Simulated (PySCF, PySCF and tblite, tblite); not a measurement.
# C8H10O2: conformers and averaged spectra, part 2 of 2

PySCF and tblite. Atoms count from 0. Earlier steps stand in the parts before.

## Step 5: Single-point energy, conformer 1: CAM-B3LYP/def2-SVPD in chloroform

Job settings and geometry (Å):

```
{"job": {"xc": "CAM-B3LYP", "basis": "def2-SVPD", "solvent": "chloroform", "kind": "sp"}, "charge": 0, "multiplicity": 1}
C      3.058364    -0.023642    -0.455080
C      2.025772     0.208798     0.607708
O      2.346043     0.568999     1.720118
C      0.561100    -0.004967     0.294951
C     -0.316767     0.295144     1.279421
C     -1.794689     0.182620     1.171222
C     -2.266233     0.104350    -0.272964
C     -1.411345    -0.877480    -1.057908
C      0.066775    -0.544064    -1.001538
O      0.787105    -0.752097    -1.955114
H      2.854833     0.597402    -1.338777
H      3.015743    -1.061289    -0.815502
H      4.045712     0.202697    -0.033982
H      0.121428     0.642232     2.222966
H     -2.267824     1.020652     1.708968
H     -2.102046    -0.722719     1.732157
H     -2.183903     1.104150    -0.732257
H     -3.328849    -0.177056    -0.321854
H     -1.522211    -1.894913    -0.637602
H     -1.694157    -0.938025    -2.117966
```

The program printed:

```text
coarse grid: 17064 points
cycle   1  E = -460.4311526383  dE =  1.809e+00  |g| = 1.098e+00  |ddm| = 9.595e+00
cycle   2  E = -460.0259192674  dE =  4.052e-01  |g| = 1.876e+00  |ddm| = 4.994e+00
cycle   3  E = -460.6788794328  dE = -6.530e-01  |g| = 9.597e-02  |ddm| = 3.437e+00
cycle   4  E = -460.6807633371  dE = -1.884e-03  |g| = 5.508e-02  |ddm| = 3.730e-01
cycle   5  E = -460.6815110380  dE = -7.477e-04  |g| = 9.259e-03  |ddm| = 1.561e-01
cycle   6  E = -460.6815331226  dE = -2.208e-05  |g| = 4.536e-03  |ddm| = 3.667e-02
cycle   7  E = -460.6815389961  dE = -5.874e-06  |g| = 1.850e-03  |ddm| = 1.370e-02
final grid: 165800 points
cycle   8  E = -460.7838699256  dE = -4.506e-05  |g| = 4.588e-03  |ddm| = 1.744e-01
cycle   9  E = -460.7838676006  dE =  2.325e-06  |g| = 6.048e-03  |ddm| = 2.524e-02
cycle  10  E = -460.7838749374  dE = -7.337e-06  |g| = 8.036e-04  |ddm| = 9.970e-03
cycle  11  E = -460.7838750589  dE = -1.216e-07  |g| = 2.456e-04  |ddm| = 1.686e-03
cycle  12  E = -460.7838750738  dE = -1.481e-08  |g| = 9.928e-05  |ddm| = 8.502e-04
cycle  13  E = -460.7838750763  dE = -2.524e-09  |g| = 1.892e-05  |ddm| = 2.731e-04
cycle  14  E = -460.7838750765  dE = -2.549e-10  |g| = 1.309e-05  |ddm| = 1.180e-04
converged SCF energy = -460.7838750765
```

Run time: 1.7 min. Hardware: 1 thread of Intel Xeon at 2.50GHz, shared host; peak memory 1.5 GiB.

In short: HOMO -8.73 eV, LUMO -0.93 eV; dipole 4.95 D.

## Step 6: Couplings, conformer 1: B3LYP/pcSseg-1+pcJ-1

Changed since step 5:

```diff
@@ -1,2 +1,2 @@
-{"job": {"xc": "CAM-B3LYP", "basis": "def2-SVPD", "solvent": "chloroform", "kind": "sp"}, "charge": 0, "multiplicity": 1}
+{"job": {"xc": "B3LYP", "basis": {"default": "pcSseg-1", "H": "pcJ-1"}, "nuclei": ["H", "F", "P", "Si", "B"], "kind": "j"}, "charge": 0, "multiplicity": 1}
 C      3.058364    -0.023642    -0.455080
```

The program printed:

```text
coarse grid: 17064 points
cycle   1  E = -460.9087069819  dE =  1.543e+00  |g| = 1.183e+00  |ddm| = 3.847e+00
cycle   2  E = -459.8004957877  dE =  1.108e+00  |g| = 2.615e+00  |ddm| = 5.355e+00
cycle   3  E = -461.1625901548  dE = -1.362e+00  |g| = 2.925e-01  |ddm| = 4.383e+00
cycle   4  E = -461.1815280745  dE = -1.894e-02  |g| = 1.136e-01  |ddm| = 3.853e-01
cycle   5  E = -461.1844556267  dE = -2.928e-03  |g| = 3.089e-02  |ddm| = 1.210e-01
cycle   6  E = -461.1846236098  dE = -1.680e-04  |g| = 1.609e-02  |ddm| = 4.187e-02
cycle   7  E = -461.1846794462  dE = -5.584e-05  |g| = 3.880e-03  |ddm| = 1.773e-02
cycle   8  E = -461.1846822656  dE = -2.819e-06  |g| = 1.323e-03  |ddm| = 5.876e-03
final grid: 165800 points
cycle   9  E = -461.2865320194  dE = -4.653e-05  |g| = 8.714e-03  |ddm| = 3.493e-02
cycle  10  E = -461.2864859403  dE =  4.608e-05  |g| = 1.759e-02  |ddm| = 2.267e-02
cycle  11  E = -461.2865474007  dE = -6.146e-05  |g| = 2.422e-03  |ddm| = 1.819e-02
cycle  12  E = -461.2865485773  dE = -1.177e-06  |g| = 2.187e-04  |ddm| = 2.370e-03
cycle  13  E = -461.2865485846  dE = -7.309e-09  |g| = 1.301e-04  |ddm| = 3.800e-04
cycle  14  E = -461.2865485883  dE = -3.732e-09  |g| = 4.907e-05  |ddm| = 1.530e-04
cycle  15  E = -461.2865485889  dE = -5.601e-10  |g| = 1.579e-05  |ddm| = 5.945e-05
converged SCF energy = -461.2865485889

Indirect spin-spin couplings (Hz)
  i      j    bonds     total        FC       PSO       DSO        SD
 10 H   11 H    2    -22.808   -22.883     1.857    -1.781         -
 10 H   12 H    2    -11.414   -11.301     2.381    -2.494         -
 10 H   14 H    6     -0.233    -0.105     0.545    -0.673         -
 10 H   15 H    6     -0.222    -0.071     0.712    -0.863         -
 11 H   12 H    2    -11.947   -11.843     2.366    -2.471         -
 11 H   14 H    6     -0.187    -0.031     0.747    -0.904         -
 11 H   15 H    6     -0.290    -0.180     0.425    -0.535         -
 11 H   17 H    7     -0.160    -0.032     0.679    -0.807         -
 12 H   15 H    6     -0.267    -0.124     0.697    -0.841         -
 12 H   18 H    6     -0.160    -0.017     0.733    -0.876         -
 12 H   19 H    6     -0.153     0.002     0.833    -0.988         -
 13 H   14 H    3      7.586     7.559    -0.026     0.052         -
 13 H   15 H    3      3.286     3.367     0.618    -0.699         -
 13 H   16 H    4     -0.775    -0.588     0.904    -1.091         -
 13 H   17 H    4      1.531     1.736     1.417    -1.622         -
 13 H   19 H    5     -0.310    -0.035     1.402    -1.677         -
 14 H   15 H    2    -24.606   -24.636     1.796    -1.766         -
 14 H   16 H    3      5.456     5.475    -0.070     0.051         -
 14 H   17 H    3      1.728     1.853     0.487    -0.612         -
 14 H   18 H    4     -0.722    -0.517     1.322    -1.527         -
 14 H   19 H    4      1.191     1.395     1.457    -1.662         -
 15 H   16 H    3     13.252    13.609     2.213    -2.570         -
 15 H   17 H    3      6.198     6.212     0.001    -0.014         -
 15 H   18 H    4      0.346     0.186    -1.064     1.225         -
 15 H   19 H    4     -0.724    -0.525     1.226    -1.425         -
 16 H   17 H    2    -15.045   -15.018     1.878    -1.905         -
 16 H   18 H    3     17.492    17.841     2.236    -2.585         -
 16 H   19 H    3      4.245     4.280     0.121    -0.156         -
 17 H   18 H    3      5.537     5.586     0.179    -0.228         -
 17 H   19 H    3      3.001     3.083     0.263    -0.345         -
 18 H   19 H    2    -17.864   -17.924     1.781    -1.721         -
```

Wall time 2.4 min (1 thread of Intel Xeon at 2.50GHz, shared host); peak memory 1.4 GiB.

This run: HOMO -6.94 eV, LUMO -2.29 eV; dipole 3.80 D.

## Step 7: Boltzmann average: properties at wB97X-D/pcSseg-1 in chloroform

Job settings and geometry (Å):

```
{"job": {"study": "conf", "smiles": "CC(=O)C1=CCCCC1=O", "search": {"seed": 8830, "n_embed": 90, "ff_keep": 18, "window": 3.0, "nmax": 7, "temps": [180, 230, 298.15, 330, 400], "t_ref": 298.15, "order": 0.001, "geom": true}, "level": {"nmr": {"xc": "wB97X-D", "basis": "pcSseg-1", "solvent": "chloroform"}, "sp": {"xc": "CAM-B3LYP", "basis": "def2-SVPD", "solvent": "chloroform"}, "j": {"xc": "B3LYP", "basis": {"default": "pcSseg-1", "H": "pcJ-1"}, "nuclei": ["H", "F", "P", "Si", "B"], "top": 4}}, "kind": "conf"}, "charge": 0, "multiplicity": 1}
C      3.058364    -0.023642    -0.455080
C      2.025772     0.208798     0.607708
O      2.346043     0.568999     1.720118
C      0.561100    -0.004967     0.294951
C     -0.316767     0.295144     1.279421
C     -1.794689     0.182620     1.171222
C     -2.266233     0.104350    -0.272964
C     -1.411345    -0.877480    -1.057908
C      0.066775    -0.544064    -1.001538
O      0.787105    -0.752097    -1.955114
H      2.854833     0.597402    -1.338777
H      3.015743    -1.061289    -0.815502
H      4.045712     0.202697    -0.033982
H      0.121428     0.642232     2.222966
H     -2.267824     1.020652     1.708968
H     -2.102046    -0.722719     1.732157
H     -2.183903     1.104150    -0.732257
H     -3.328849    -0.177056    -0.321854
H     -1.522211    -1.894913    -0.637602
H     -1.694157    -0.938025    -2.117966
```

The program printed:

```text
conformer  sym    E(xTB)   E(DFT)   G(298.15 K)  weight  dipole/D
    1     C1      0.000    0.000    0.000   1.0000    4.954

mean shielding (ppm) by class
class atoms           180 K      230 K   298.15 K      330 K      400 K
  0 C  0            149.551    149.551    149.551    149.551    149.551
  1 C  1            -17.285    -17.285    -17.285    -17.285    -17.285
  2 O  2           -250.989   -250.989   -250.989   -250.989   -250.989
  3 C  3              45.39      45.39      45.39      45.39      45.39
  4 C  4              6.831      6.831      6.831      6.831      6.831
  5 C  5             155.49     155.49     155.49     155.49     155.49
  6 C  6            160.834    160.834    160.834    160.834    160.834
  7 C  7             142.68     142.68     142.68     142.68     142.68
  8 C  8            -21.045    -21.045    -21.045    -21.045    -21.045
  9 O  9           -276.906   -276.906   -276.906   -276.906   -276.906
 10 H  10,11,12      28.778     28.778     28.778     28.778     28.778
 11 H  13            22.713     22.713     22.713     22.713     22.713
 12 H  14,15         28.747     28.747     28.747     28.747     28.747
 13 H  16,17         29.533     29.533     29.533     29.533     29.533
 14 H  18,19         29.009     29.009     29.009     29.009     29.009
```

The search (ETKDG and KDG, MMFF94s, GFN2-xTB) embedded 90 structures, kept 1 distinct ones after the force field and 1 after xTB; 1 was carried on (window 3.0 kcal/mol at the search's own energies). Energies: CAM-B3LYP/def2-SVPD in chloroform with D3(BJ).

Conformer by conformer (298 K):

| no. | group | mirror pair | ΔE xTB | ΔE DFT | ΔG | weight (%) | μ (D) | O2–C1–C3–C4 (°) | A, B, C (GHz) |
| --- | --- | --- | --- | --- | --- | --- | --- | --- | --- |
| 1 | C1 | yes | 0.00 | 0.00 | 0.00 | 100.0 | 4.95 | 4 | 2.21, 1.11, 0.76 |

Energies in kcal/mol. ΔG holds xTB vibrations and rotation, symmetry numbers and mirror pairs.

Shifts against references run at the same level ($^{17}$O H2O 339.6, $^{13}$C TMS 185.3, $^{1}$H TMS 31.36 ppm of shielding), by class of atoms, at 298 K:

| atoms | environment | average |
| --- | --- | --- |
| C8 | ketone carbonyl carbon | 206.3 |
| C1 | ketone carbonyl carbon | 202.6 |
| C4 | β carbon of a C=C–C=O unit | 178.4 |
| C3 | α carbon of a C=C–C=O unit | 139.9 |
| C7 | sp3 CH2 α to a carbonyl | 42.6 |
| C0 | methyl carbon α to a carbonyl | 35.7 |
| C5 | allylic sp3 CH2 | 29.8 |
| C6 | sp3 CH2 in a ring | 24.4 |
| H13 | hydrogen on a β carbon of a C=C–C=O unit | 8.65 |
| H14, H15 | hydrogen on an allylic sp3 CH2 | 2.61 |
| H10, H11, H12 | hydrogen on a methyl carbon α to a carbonyl | 2.58 |
| H18, H19 | hydrogen on an sp3 CH2 α to a carbonyl | 2.35 |
| H16, H17 | hydrogen on an sp3 CH2 in a ring | 1.83 |
| O9 | ketone oxygen | 616.5 |
| O2 | ketone oxygen | 590.6 |

Couplings (Hz, B3LYP/pcSseg-1+pcJ-1; one pair named for each class, the eight largest averages at most for each number of bonds), from conformers that hold 100 % of the weight:

| pair | bonds | average |
| --- | --- | --- |
| H14–H15 | 2 | -24.6 |
| H18–H19 | 2 | -17.9 |
| H10–H11 | 2 | -15.4 |
| H16–H17 | 2 | -15.0 |
| H16–H18 | 3 | 10.2 |
| H14–H17 | 3 | 7.5 |
| H14–H16 | 3 | 5.8 |
| H13–H14 | 3 | 5.4 |
| H16–H19 | 3 | 4.9 |
| H14–H19 | 4 | 0.8 |
| H14–H18 | 4 | -0.7 |

Effective distances for nuclear Overhauser effects, ⟨r⁻⁶⟩^(−1/6) as a mean over all pairs of two classes, so longer than the nearest pair where a class holds remote atoms (Å): H13···H14 2.55; H14···H16 2.57; H16···H18 2.61; H14···H18 3.26; H13···H16 4.00.

## Step 8: What came out

The summary covers parts 1 to 2.

| quantity | value |
| --- | --- |
| conformers | 1; the first in weight is no. 1 (C1), 100 % at 298 K |
| root-mean-square dipole | 4.95 D |
| averaged $^{13}$C shifts (wB97X-D/pcSseg-1 in chloroform) | 206.3, 202.6, 178.4, 139.9, 42.6, 35.7, 29.8, 24.4 ppm |
| averaged $^{1}$H shifts (wB97X-D/pcSseg-1 in chloroform) | 8.65, 2.61, 2.58, 2.35, 1.83 ppm |

**Reading.** The search found one conformer in the window, so the averages are its own values.
